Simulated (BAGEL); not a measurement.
# ZnNH3S (SMILES [NH2][Zn][SH]) at RI-MP2/cc-pVDZ (density fitting with qzvpp-jkfit)

What is the energy change on altering one bond length of ZnNH3S at RI-MP2/cc-pVDZ (density fitting with qzvpp-jkfit)? 

The calculation is run with BAGEL 1.2.2.

29 further runs of the same task are left out: 3 that didn't finish, 26 set aside as unsound or not needed.

## Step 1: The structure to begin with

ZnNH3S: 6 atoms, total charge 0, spin state singlet. As SMILES, `[NH2][Zn][SH]`. Geometry: a GFN2-xTB relaxation, a rough one for these elements and not checked as a minimum.

Bond lengths: N1–Zn2 1.845 Å, Zn2–S3 2.239 Å, N1–H4 1.012 Å, N1–H5 1.011 Å, S3–H6 1.322 Å. Angles: N1–Zn2–S3 148.2°, Zn2–N1–H4 116.7°, Zn2–N1–H5 117.3°, Zn2–S3–H6 98.4°, H4–N1–H5 105.8°.

## Step 2: The energy at RI-MP2/cc-pVDZ (density fitting with qzvpp-jkfit)

The input, calc.json:

```json
{ "bagel" : [

{
  "title" : "molecule",
  "basis" : "cc-pvdz.json",
  "df_basis" : "qzvpp-jkfit",
  "angstrom" : "true",
  "geometry" : [
    { "atom" : "N", "xyz" : [      -1.138810,       0.325920,      -0.997290 ] },
    { "atom" : "Zn", "xyz" : [       0.259680,      -0.130980,       0.115810 ] },
    { "atom" : "S", "xyz" : [       1.256750,       0.092440,       2.108470 ] },
    { "atom" : "H", "xyz" : [      -0.909120,       0.877560,      -1.813930 ] },
    { "atom" : "H", "xyz" : [      -1.732020,      -0.423270,      -1.328790 ] },
    { "atom" : "H", "xyz" : [       2.263520,      -0.741670,       1.915740 ] }
  ]
},

{ "title" : "hf" },

{ "title" : "mp2", "ncore" : 11 }

]}
```

The basis set cc-pVDZ is read from a file made from the Basis Set Exchange's data (not shown).

Run with:

```console
$ BAGEL_NUM_THREADS=1 BAGEL calc.json > calc.out
```

Log:

```text
* using 1 threads per process

  ===============================================================
  ===============================================================

  *** Geometry ***

  { "atom" : "N", "xyz" : [     -2.152039,      0.615900,     -1.884605 ] },
  { "atom" : "Zn", "xyz" : [      0.490724,     -0.247516,      0.218849 ] },
  { "atom" : "S", "xyz" : [      2.374913,      0.174686,      3.984431 ] },
  { "atom" : "H", "xyz" : [     -1.717988,      1.658348,     -3.427831 ] },
  { "atom" : "H", "xyz" : [     -3.273043,     -0.799864,     -2.511049 ] },
  { "atom" : "H", "xyz" : [      4.277433,     -1.401553,      3.620224 ] },

  Number of auxiliary basis functions:      523

  Since a DF basis is specified, we compute 2- and 3-index integrals:
    o Being stored without compression. Storage requirement is 0.034 GB

  Number of basis functions:       90
  Number of electrons      :       56

    * METHOD: MOLECULE                             0.37

  *** RHF ***

  === Nuclear Repulsion ===
   226.1016922499

      * DIIS with orbital gradients will be used.

  === RHF iteration (cc-pvdz.json) ===
      0      -2231.39502737          0.01788770           0.12
      1      -2231.50567528          0.01481011           0.12
      2      -2231.60742858          0.00169858           0.12
      3      -2231.60885735          0.00122216           0.11
      4      -2231.60941721          0.00018817           0.11
      5      -2231.60945148          0.00005289           0.12
      6      -2231.60945576          0.00002180           0.12
      7      -2231.60945659          0.00000707           0.12
      8      -2231.60945665          0.00000368           0.11
      9      -2231.60945666          0.00000112           0.11
     10      -2231.60945666          0.00000085           0.12
     11      -2231.60945666          0.00000026           0.12
     12      -2231.60945666          0.00000009           0.12
     13      -2231.60945666          0.00000003           0.12
     14      -2231.60945666          0.00000002           0.12
     15      -2231.60945666          0.00000001           0.12
    * SCF iteration converged.

    * Permanent dipole moment:
           (   -0.370419,     0.805691,     1.240167) a.u.

    * METHOD: HF                                   2.21

  *** RHF ***

  === Nuclear Repulsion ===
   226.1016922499

      * DIIS with orbital gradients will be used.

  === RHF iteration (cc-pvdz.json) ===
      0      -2231.60945666          0.00000000           0.11
    * SCF iteration converged.

    * Permanent dipole moment:
           (   -0.370419,     0.805691,     1.240167) a.u.

  === DF-MP2 calculation ===

    * freezing 11 orbitals
    * 3-index integral transformation done
    * assembly done

      MP2 correlation energy:   -0.9510138215      0.08

      MP2 total energy:       -2232.5604704780

    * METHOD: MP2                                  0.33

  ===============================================================
```

Wall time 3.3 s (1 thread of Arm Neoverse V2, shared host); peak memory 0.14 GiB.

## Step 3: The distorted shape at the same level

The input, input.json:

```json
{ "bagel": [

{
  "title": "molecule",
  "basis": "cc-pvdz.json",
  "df_basis": "qzvpp-jkfit",
  "angstrom": true,
  "geometry": [
    { "atom": "N", "xyz": [      -2.816997,       0.874200,      -2.333009 ] },
    { "atom": "Zn", "xyz": [       0.259680,      -0.130980,       0.115810 ] },
    { "atom": "S", "xyz": [       1.256750,       0.092440,       2.108470 ] },
    { "atom": "H", "xyz": [      -2.587307,       1.425840,      -3.149649 ] },
    { "atom": "H", "xyz": [      -3.410207,       0.125010,      -2.664509 ] },
    { "atom": "H", "xyz": [       2.263520,      -0.741670,       1.915740 ] }
  ]
},

{ "title": "hf" },

{ "title": "mp2", "ncore": 11 }

]}
```

The basis set cc-pVDZ is read from a file made from the Basis Set Exchange's data (not shown).

Run with:

```console
$ BAGEL_NUM_THREADS=1 BAGEL input.json > input.out
```

Log:

```text
* using 1 threads per process

  ===============================================================
  ===============================================================

  *** Geometry ***

  { "atom" : "N", "xyz" : [     -5.323353,      1.651999,     -4.408748 ] },
  { "atom" : "Zn", "xyz" : [      0.490724,     -0.247516,      0.218849 ] },
  { "atom" : "S", "xyz" : [      2.374913,      0.174686,      3.984431 ] },
  { "atom" : "H", "xyz" : [     -4.889302,      2.694447,     -5.951974 ] },
  { "atom" : "H", "xyz" : [     -6.444357,      0.236235,     -5.035192 ] },
  { "atom" : "H", "xyz" : [      4.277433,     -1.401553,      3.620224 ] },

  Number of auxiliary basis functions:      523

  Since a DF basis is specified, we compute 2- and 3-index integrals:
    o Being stored without compression. Storage requirement is 0.034 GB

  Number of basis functions:       90
  Number of electrons      :       56

    * METHOD: MOLECULE                             0.35

  *** RHF ***

  === Nuclear Repulsion ===
   180.4857281297

      * DIIS with orbital gradients will be used.

  === RHF iteration (cc-pvdz.json) ===
      0      -2231.04108121          0.01930793           0.12
      1      -2228.80365467          0.05772352           0.11
      2      -2231.35790788          0.00410149           0.12
      3      -2231.38994980          0.00356191           0.12
      4      -2231.39622952          0.00313236           0.12
      5      -2231.39965944          0.00236107           0.11
      6      -2231.40372306          0.00050480           0.12
      7      -2231.40409730          0.00012970           0.11
      8      -2231.40413144          0.00006392           0.11
      9      -2231.40414179          0.00003202           0.11
     10      -2231.40414521          0.00002194           0.11
     11      -2231.40414687          0.00001471           0.12
     12      -2231.40414736          0.00001046           0.11
     13      -2231.40414764          0.00000568           0.12
     14      -2231.40414768          0.00000124           0.12
     15      -2231.40414768          0.00000062           0.12
     16      -2231.40414768          0.00000035           0.12
     17      -2231.40414768          0.00000023           0.12
     18      -2231.40414768          0.00000016           0.12
     19      -2231.40414768          0.00000009           0.12
     20      -2231.40414768          0.00000007           0.12
     21      -2231.40414768          0.00000003           0.12
     22      -2231.40414768          0.00000001           0.12
     23      -2231.40414768          0.00000001           0.12
    * SCF iteration converged.

    * Permanent dipole moment:
           (   -1.034305,     0.845849,     0.325669) a.u.

    * METHOD: HF                                   3.14

  *** RHF ***

  === Nuclear Repulsion ===
   180.4857281297

      * DIIS with orbital gradients will be used.

  === RHF iteration (cc-pvdz.json) ===
      0      -2231.40414768          0.00000001           0.11
    * SCF iteration converged.

    * Permanent dipole moment:
           (   -1.034304,     0.845849,     0.325670) a.u.

  === DF-MP2 calculation ===

    * freezing 11 orbitals
    * 3-index integral transformation done
    * assembly done

      MP2 correlation energy:   -0.9946632131      0.08

      MP2 total energy:       -2232.3988108978

    * METHOD: MP2                                  0.33

  ===============================================================
```

Wall time 4.2 s (1 thread of Arm Neoverse V2, shared host); peak memory 0.14 GiB.

## Step 4: Summary of results

Level: RI-MP2/cc-pVDZ (density fitting with qzvpp-jkfit), 11 core orbitals frozen.

| quantity | value |
| --- | --- |
| first shape: total energy | -2232.56047 Eh |
| first shape: correlation energy (11 core orbitals frozen) | -951.0 mEh |
| distorted shape: total energy | -2232.39881 Eh |
| distorted shape: correlation energy (11 core orbitals frozen) | -994.7 mEh |
| energy change with the N1–Zn2 bond stretched from 1.845 to 4.059 Å | 4.399 eV |

**Reading.** One bond (distorted shape) is far stretched, which a spin-restricted single reference describes badly; perturbation theory on it can break down and give far too much correlation. With the N1–Zn2 bond stretched from 1.845 to 4.059 Å the energy rises by 4.40 eV (424 kJ/mol). The first shape isn't relaxed at this level, so the change isn't measured from a minimum. A restricted reference can't describe the breaking bond well at this length.
